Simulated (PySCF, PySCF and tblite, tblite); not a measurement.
# C₇H₁₂O: conformers and averaged spectra

Aim: find the conformers of C₇H₁₂O (`C=C(C)C[C@H]1CCO1`), weigh them, and average their properties.

Computed with tblite 0.8.0 (tight binding) and PySCF 2.14.0 (DFT, with response routines of our own); each step states its level. Atoms count from 0 throughout.

### Step 1. The starting structure

20 atoms, charge 0, multiplicity 1; geometry from: MMFF94s geometry.

Bonds of the start (Å): C0–C1 1.34, C0–H8 1.09, C0–H9 1.08, C1–C2 1.51, C1–C3 1.51, C2–H10 1.09, C2–H11 1.09, C2–H12 1.11, C3–C4 1.52, C3–H13 1.10, C3–H14 1.11, C4–C5 1.54, C4–H15 1.10, C4–O7 1.46, C5–C6 1.53, C5–H16 1.08, C5–H17 1.10, C6–H18 1.10, C6–H19 1.09, C6–O7 1.45.

### Step 2. GFN2-xTB relaxation, conformer 1

The job: settings as JSON, then the geometry in Å.

```
{"job": {"xc": "GFN2-xTB", "basis": "xTB", "kind": "relax"}, "charge": 0, "multiplicity": 1}
C      2.164600    -0.366200    -1.775300
C      1.529400    -0.065800    -0.629500
C      1.984100     1.083900     0.236600
C      0.395700    -0.910300    -0.102800
C     -0.922800    -0.152100    -0.127500
C     -2.160800    -0.937500     0.330400
C     -2.368000     0.233000     1.286900
O     -1.054500     0.773000     0.992000
H      1.861300    -1.211600    -2.385400
H      2.979600     0.235700    -2.136300
H      2.901000     1.533600    -0.137400
H      2.152800     0.754000     1.262700
H      1.208700     1.874400     0.254600
H      0.301300    -1.826800    -0.705100
H      0.622800    -1.245700     0.926200
H     -1.095600     0.376000    -1.071900
H     -2.935600    -1.066700    -0.416100
H     -1.949800    -1.896100     0.826800
H     -2.464300    -0.038700     2.351000
H     -3.155200     0.932800     1.017000
```

Launch:

```bash
> OMP_NUM_THREADS=1 python ens_run.py task.json out
```

This one command runs the whole study; its stages follow in the order run.

The program printed:

```text
step      E/eV     max force
  0    -683.57596    1.174
  1    -683.62625    0.958
  2    -683.64409    0.321
  3    -683.65304    0.232
  4    -683.65952    0.160
  5    -683.66187    0.150
  6    -683.66552    0.124
  7    -683.66700    0.085
  8    -683.66817    0.082
  9    -683.66908    0.083
 10    -683.67016    0.104
 11    -683.67130    0.100
 12    -683.67258    0.077
 13    -683.67384    0.082
 14    -683.67497    0.068
 15    -683.67591    0.070
 16    -683.67669    0.063
 17    -683.67736    0.062
 18    -683.67802    0.063
 19    -683.67875    0.063
 20    -683.67959    0.069
 21    -683.68058    0.073
 22    -683.68177    0.079
 23    -683.68321    0.105
 24    -683.68477    0.104
 25    -683.68616    0.077
 26    -683.68723    0.074
 27    -683.68814    0.075
 28    -683.68909    0.076
 29    -683.69014    0.081
 30    -683.69123    0.084
 31    -683.69232    0.073
 32    -683.69338    0.067
 33    -683.69430    0.065
 34    -683.69501    0.064
 35    -683.69558    0.063
 36    -683.69622    0.065
 37    -683.69701    0.070
 38    -683.69783    0.072
 39    -683.69845    0.047
 40    -683.69869    0.063
 41    -683.69904    0.043
 42    -683.69923    0.036
 43    -683.69923    0.036
 44    -683.69930    0.030
 45    -683.69945    0.021
 46    -683.69950    0.023
 47    -683.69961    0.018
 48    -683.69965    0.023
 49    -683.69970    0.016
 50    -683.69975    0.015
 51    -683.69981    0.015
 52    -683.69985    0.015
 53    -683.69990    0.015
 54    -683.69995    0.016
 55    -683.70001    0.018
 56    -683.70007    0.021
 57    -683.70012    0.020
 58    -683.70017    0.017
 59    -683.70021    0.016
 60    -683.70026    0.016
 61    -683.70031    0.022
 62    -683.70037    0.024
 63    -683.70042    0.021
 64    -683.70047    0.015
 65    -683.70051    0.012
 66    -683.70054    0.011
 67    -683.70056    0.012
 68    -683.70058    0.012
 69    -683.70060    0.011
 70    -683.70063    0.010
 71    -683.70065    0.011
 72    -683.70067    0.009
 73    -683.70068    0.007
 74    -683.70069    0.007
 75    -683.70071    0.007
 76    -683.70072    0.009
 77    -683.70074    0.009
 78    -683.70076    0.010
 79    -683.70078    0.013
 80    -683.70082    0.015
 81    -683.70085    0.018
 82    -683.70090    0.019
 83    -683.70095    0.016
 84    -683.70101    0.020
 85    -683.70109    0.020
 86    -683.70116    0.019
 87    -683.70122    0.021
 88    -683.70127    0.015
 89    -683.70131    0.018
 90    -683.70135    0.016
 91    -683.70137    0.012
 92    -683.70139    0.012
 93    -683.70140    0.008
 94    -683.70142    0.008
 95    -683.70143    0.008
 96    -683.70143    0.005
 97    -683.70144    0.005
 98    -683.70144    0.006
 99    -683.70145    0.006
100    -683.70146    0.007
101    -683.70147    0.007
102    -683.70147    0.007
103    -683.70148    0.005
104    -683.70149    0.005
105    -683.70150    0.009
106    -683.70151    0.010
107    -683.70152    0.008
108    -683.70153    0.008
109    -683.70154    0.009
110    -683.70156    0.009
111    -683.70157    0.011
112    -683.70160    0.011
113    -683.70162    0.011
114    -683.70164    0.012
115    -683.70166    0.011
116    -683.70168    0.009
117    -683.70170    0.010
118    -683.70171    0.008
119    -683.70172    0.006
120    -683.70173    0.006
121    -683.70174    0.006
122    -683.70174    0.008
123    -683.70175    0.006
124    -683.70176    0.004
125    -683.70176    0.004
```

Wall time 0.75 s (1 thread of Arm Neoverse V1, shared host).

Relaxing gained 0.126 eV and moved the atoms by 0.19 Å on average (rms).

**GFN2-xTB relaxation, conformer 2**

The job: settings as JSON, then the geometry in Å.

```
{"job": {"xc": "GFN2-xTB", "basis": "xTB", "kind": "relax"}, "charge": 0, "multiplicity": 1}
C     -1.765400    -0.291500     1.597800
C     -1.434600    -0.388400     0.294600
C     -2.324000     0.100900    -0.786600
C     -0.143800    -1.058400    -0.130400
C      0.841200    -0.037200    -0.654500
C      1.496600     0.922300     0.340400
C      2.815300     0.408100    -0.236600
O      2.138100    -0.650000    -0.940100
H     -1.128600    -0.670400     2.391300
H     -2.711500     0.173900     1.909000
H     -3.283100     0.487400    -0.397700
H     -2.574300    -0.710200    -1.483600
H     -1.860200     0.916100    -1.338500
H      0.308800    -1.612500     0.715800
H     -0.368300    -1.806700    -0.889200
H      0.479000     0.467100    -1.557400
H      1.305400     1.987300     0.176500
H      1.349900     0.674300     1.398600
H      3.523700     0.015700     0.506100
H      3.330500     1.082900    -0.918600
```

The program printed:

```text
step      E/eV     max force
  0    -683.56790    1.789
  1    -683.62823    1.157
  2    -683.64524    0.349
  3    -683.65162    0.197
  4    -683.65730    0.123
  5    -683.65942    0.116
  6    -683.66164    0.095
  7    -683.66270    0.081
  8    -683.66355    0.060
  9    -683.66407    0.045
 10    -683.66449    0.056
 11    -683.66486    0.059
 12    -683.66527    0.054
 13    -683.66576    0.053
 14    -683.66640    0.073
 15    -683.66725    0.081
 16    -683.66831    0.091
 17    -683.66940    0.084
 18    -683.67034    0.053
 19    -683.67110    0.058
 20    -683.67173    0.054
 21    -683.67224    0.048
 22    -683.67264    0.037
 23    -683.67264    0.037
 24    -683.67280    0.036
 25    -683.67312    0.043
 26    -683.67320    0.038
 27    -683.67334    0.042
 28    -683.67356    0.028
 29    -683.67368    0.031
 30    -683.67388    0.031
 31    -683.67403    0.029
 32    -683.67419    0.033
 33    -683.67437    0.034
 34    -683.67460    0.036
 35    -683.67487    0.040
 36    -683.67519    0.045
 37    -683.67553    0.044
 38    -683.67591    0.054
 39    -683.67631    0.054
 40    -683.67669    0.041
 41    -683.67703    0.043
 42    -683.67736    0.046
 43    -683.67772    0.044
 44    -683.67810    0.041
 45    -683.67846    0.046
 46    -683.67874    0.041
 47    -683.67895    0.032
 48    -683.67914    0.034
 49    -683.67938    0.042
 50    -683.67971    0.047
 51    -683.68008    0.043
 52    -683.68041    0.037
 53    -683.68063    0.031
 54    -683.68079    0.032
 55    -683.68095    0.027
 56    -683.68109    0.023
 57    -683.68120    0.029
 58    -683.68129    0.028
 59    -683.68140    0.022
 60    -683.68154    0.032
 61    -683.68167    0.035
 62    -683.68180    0.028
 63    -683.68192    0.028
 64    -683.68204    0.026
 65    -683.68217    0.028
 66    -683.68229    0.025
 67    -683.68240    0.026
 68    -683.68249    0.024
 69    -683.68260    0.021
 70    -683.68268    0.019
 71    -683.68273    0.012
 72    -683.68275    0.010
 73    -683.68277    0.008
 74    -683.68278    0.009
 75    -683.68279    0.007
 76    -683.68281    0.009
 77    -683.68282    0.007
 78    -683.68282    0.006
 79    -683.68283    0.006
 80    -683.68284    0.010
 81    -683.68285    0.012
 82    -683.68287    0.009
 83    -683.68288    0.007
 84    -683.68288    0.005
 85    -683.68289    0.008
 86    -683.68290    0.009
 87    -683.68291    0.008
 88    -683.68292    0.006
 89    -683.68293    0.007
 90    -683.68295    0.012
 91    -683.68297    0.016
 92    -683.68300    0.011
 93    -683.68303    0.014
 94    -683.68306    0.016
 95    -683.68310    0.015
 96    -683.68313    0.020
 97    -683.68316    0.013
 98    -683.68319    0.014
 99    -683.68321    0.015
100    -683.68323    0.014
101    -683.68325    0.009
102    -683.68327    0.012
103    -683.68329    0.012
104    -683.68331    0.011
105    -683.68333    0.009
106    -683.68333    0.005
107    -683.68334    0.005
108    -683.68334    0.005
109    -683.68335    0.005
110    -683.68335    0.004
111    -683.68336    0.004
```

Wall time 0.71 s (1 thread of Arm Neoverse V1, shared host).

Relaxing gained 0.115 eV and moved the atoms by 0.18 Å on average (rms).

### Step 3. GFN2-xTB relaxation, conformer 3

The job: settings as JSON, then the geometry in Å.

```
{"job": {"xc": "GFN2-xTB", "basis": "xTB", "kind": "relax"}, "charge": 0, "multiplicity": 1}
C      2.065400     1.144500     0.063300
C      1.360300    -0.000700     0.054100
C      1.536800    -1.011600    -1.042300
C      0.464300    -0.380200     1.210500
C     -1.029600    -0.287600     0.913900
C     -1.617300     0.948500     0.202900
C     -2.169600    -0.051700    -0.802500
O     -1.443800    -1.144400    -0.178700
H      1.977700     1.860100     0.877100
H      2.723100     1.406000    -0.745500
H      0.620200    -1.072200    -1.657500
H      1.741800    -2.002900    -0.634700
H      2.349300    -0.742300    -1.704100
H      0.711400    -1.408200     1.540900
H      0.676500     0.263800     2.084700
H     -1.601300    -0.548500     1.821200
H     -2.365000     1.495100     0.785300
H     -0.897800     1.652300    -0.216700
H     -1.861200     0.103700    -1.829800
H     -3.246200    -0.213000    -0.745100
```

The program printed:

```text
step      E/eV     max force
  0    -683.57989    1.146
  1    -683.61826    0.972
  2    -683.63219    0.238
  3    -683.63953    0.217
  4    -683.64754    0.148
  5    -683.64995    0.132
  6    -683.65437    0.151
  7    -683.65627    0.106
  8    -683.65752    0.085
  9    -683.65839    0.075
 10    -683.65939    0.084
 11    -683.66036    0.081
 12    -683.66143    0.081
 13    -683.66268    0.089
 14    -683.66415    0.087
 15    -683.66550    0.076
 16    -683.66649    0.067
 17    -683.66726    0.073
 18    -683.66795    0.072
 19    -683.66862    0.068
 20    -683.66927    0.061
 21    -683.66995    0.067
 22    -683.67078    0.076
 23    -683.67183    0.076
 24    -683.67299    0.092
 25    -683.67406    0.095
 26    -683.67499    0.082
 27    -683.67580    0.061
 28    -683.67661    0.078
 29    -683.67758    0.088
 30    -683.67870    0.090
 31    -683.67978    0.063
 32    -683.68056    0.065
 33    -683.68111    0.048
 34    -683.68165    0.059
 35    -683.68227    0.059
 36    -683.68301    0.067
 37    -683.68388    0.080
 38    -683.68491    0.074
 39    -683.68612    0.099
 40    -683.68762    0.116
 41    -683.68932    0.130
 42    -683.69160    0.119
 43    -683.69276    0.082
 44    -683.69390    0.071
 45    -683.69481    0.090
 46    -683.69575    0.087
 47    -683.69675    0.070
 48    -683.69751    0.057
 49    -683.69790    0.038
 50    -683.69790    0.038
 51    -683.69804    0.034
 52    -683.69832    0.049
 53    -683.69839    0.031
 54    -683.69850    0.040
 55    -683.69864    0.037
 56    -683.69870    0.023
 57    -683.69879    0.023
 58    -683.69886    0.025
 59    -683.69893    0.019
 60    -683.69898    0.017
 61    -683.69903    0.020
 62    -683.69909    0.022
 63    -683.69914    0.017
 64    -683.69919    0.017
 65    -683.69924    0.019
 66    -683.69931    0.024
 67    -683.69941    0.027
 68    -683.69953    0.025
 69    -683.69964    0.028
 70    -683.69975    0.026
 71    -683.69987    0.030
 72    -683.70001    0.031
 73    -683.70015    0.031
 74    -683.70026    0.023
 75    -683.70036    0.021
 76    -683.70046    0.024
 77    -683.70060    0.031
 78    -683.70075    0.032
 79    -683.70087    0.021
 80    -683.70096    0.021
 81    -683.70104    0.021
 82    -683.70112    0.028
 83    -683.70123    0.027
 84    -683.70132    0.025
 85    -683.70139    0.016
 86    -683.70144    0.016
 87    -683.70149    0.017
 88    -683.70155    0.017
 89    -683.70160    0.017
 90    -683.70166    0.017
 91    -683.70173    0.018
 92    -683.70179    0.017
 93    -683.70184    0.014
 94    -683.70188    0.013
 95    -683.70192    0.016
 96    -683.70197    0.018
 97    -683.70202    0.018
 98    -683.70207    0.019
 99    -683.70212    0.018
100    -683.70218    0.023
101    -683.70224    0.022
102    -683.70230    0.022
103    -683.70236    0.019
104    -683.70242    0.020
105    -683.70248    0.019
106    -683.70254    0.016
107    -683.70260    0.015
108    -683.70266    0.018
109    -683.70272    0.020
110    -683.70276    0.016
111    -683.70279    0.011
112    -683.70281    0.010
113    -683.70283    0.012
114    -683.70285    0.014
115    -683.70288    0.011
116    -683.70290    0.010
117    -683.70292    0.009
118    -683.70294    0.010
119    -683.70295    0.009
120    -683.70297    0.009
121    -683.70299    0.010
122    -683.70301    0.010
123    -683.70302    0.012
124    -683.70303    0.008
125    -683.70304    0.007
126    -683.70305    0.006
127    -683.70306    0.004
128    -683.70306    0.004
```

Wall time 0.79 s (1 thread of Arm Neoverse V1, shared host).

Relaxing gained 0.123 eV and moved the atoms by 0.27 Å on average (rms).

**GFN2-xTB relaxation, conformer 4**

The job: settings as JSON, then the geometry in Å.

```
{"job": {"xc": "GFN2-xTB", "basis": "xTB", "kind": "relax"}, "charge": 0, "multiplicity": 1}
C     -2.588800    -0.893300     0.143400
C     -1.574900    -0.046100     0.345800
C     -1.637100     1.389000    -0.053100
C     -0.319500    -0.496300     1.067800
C      0.819300    -0.726900     0.094800
C      1.606500     0.495500    -0.414600
C      2.837500    -0.273700     0.058300
O      2.013400    -1.217500     0.782900
H     -2.552600    -1.932100     0.462100
H     -3.512000    -0.566600    -0.346500
H     -0.936100     1.603500    -0.859300
H     -1.428200     2.041800     0.796000
H     -2.647900     1.662200    -0.413800
H     -0.038000     0.228100     1.841400
H     -0.519300    -1.433900     1.611800
H      0.549000    -1.428500    -0.699500
H      1.563000     0.681400    -1.484700
H      1.435400     1.421900     0.134100
H      3.504600     0.273700     0.737600
H      3.420400    -0.771600    -0.716700
```

The program printed:

```text
step      E/eV     max force
  0    -683.56332    1.061
  1    -683.61478    0.471
  2    -683.62577    0.418
  3    -683.63336    0.186
  4    -683.63857    0.117
  5    -683.64033    0.107
  6    -683.64207    0.101
  7    -683.64309    0.074
  8    -683.64391    0.061
  9    -683.64449    0.062
 10    -683.64506    0.076
 11    -683.64570    0.078
 12    -683.64652    0.072
 13    -683.64755    0.087
 14    -683.64880    0.080
 15    -683.65024    0.089
 16    -683.65171    0.087
 17    -683.65291    0.074
 18    -683.65376    0.061
 19    -683.65436    0.059
 20    -683.65487    0.049
 21    -683.65532    0.046
 22    -683.65571    0.041
 23    -683.65606    0.039
 24    -683.65606    0.039
 25    -683.65623    0.031
 26    -683.65655    0.028
 27    -683.65664    0.029
 28    -683.65688    0.038
 29    -683.65707    0.046
 30    -683.65731    0.044
 31    -683.65754    0.040
 32    -683.65778    0.032
 33    -683.65801    0.038
 34    -683.65819    0.037
 35    -683.65832    0.034
 36    -683.65844    0.029
 37    -683.65856    0.028
 38    -683.65870    0.024
 39    -683.65884    0.030
 40    -683.65899    0.030
 41    -683.65918    0.034
 42    -683.65940    0.040
 43    -683.65965    0.034
 44    -683.65988    0.032
 45    -683.66012    0.030
 46    -683.66039    0.037
 47    -683.66069    0.041
 48    -683.66098    0.041
 49    -683.66120    0.036
 50    -683.66134    0.026
 51    -683.66146    0.025
 52    -683.66158    0.026
 53    -683.66171    0.029
 54    -683.66183    0.024
 55    -683.66193    0.019
 56    -683.66199    0.016
 57    -683.66204    0.015
 58    -683.66208    0.014
 59    -683.66212    0.014
 60    -683.66215    0.010
 61    -683.66218    0.011
 62    -683.66221    0.012
 63    -683.66225    0.016
 64    -683.66228    0.013
 65    -683.66230    0.012
 66    -683.66232    0.010
 67    -683.66234    0.011
 68    -683.66236    0.012
 69    -683.66237    0.009
 70    -683.66239    0.008
 71    -683.66241    0.008
 72    -683.66242    0.008
 73    -683.66243    0.007
 74    -683.66244    0.007
 75    -683.66245    0.007
 76    -683.66246    0.008
 77    -683.66247    0.007
 78    -683.66248    0.006
 79    -683.66249    0.005
 80    -683.66249    0.004
 81    -683.66249    0.004
```

Wall time 0.5 s (1 thread of Arm Neoverse V1, shared host).

Gain 0.099 eV; displacement 0.13 Å root mean square.

(Continued in part 2 of 4.)
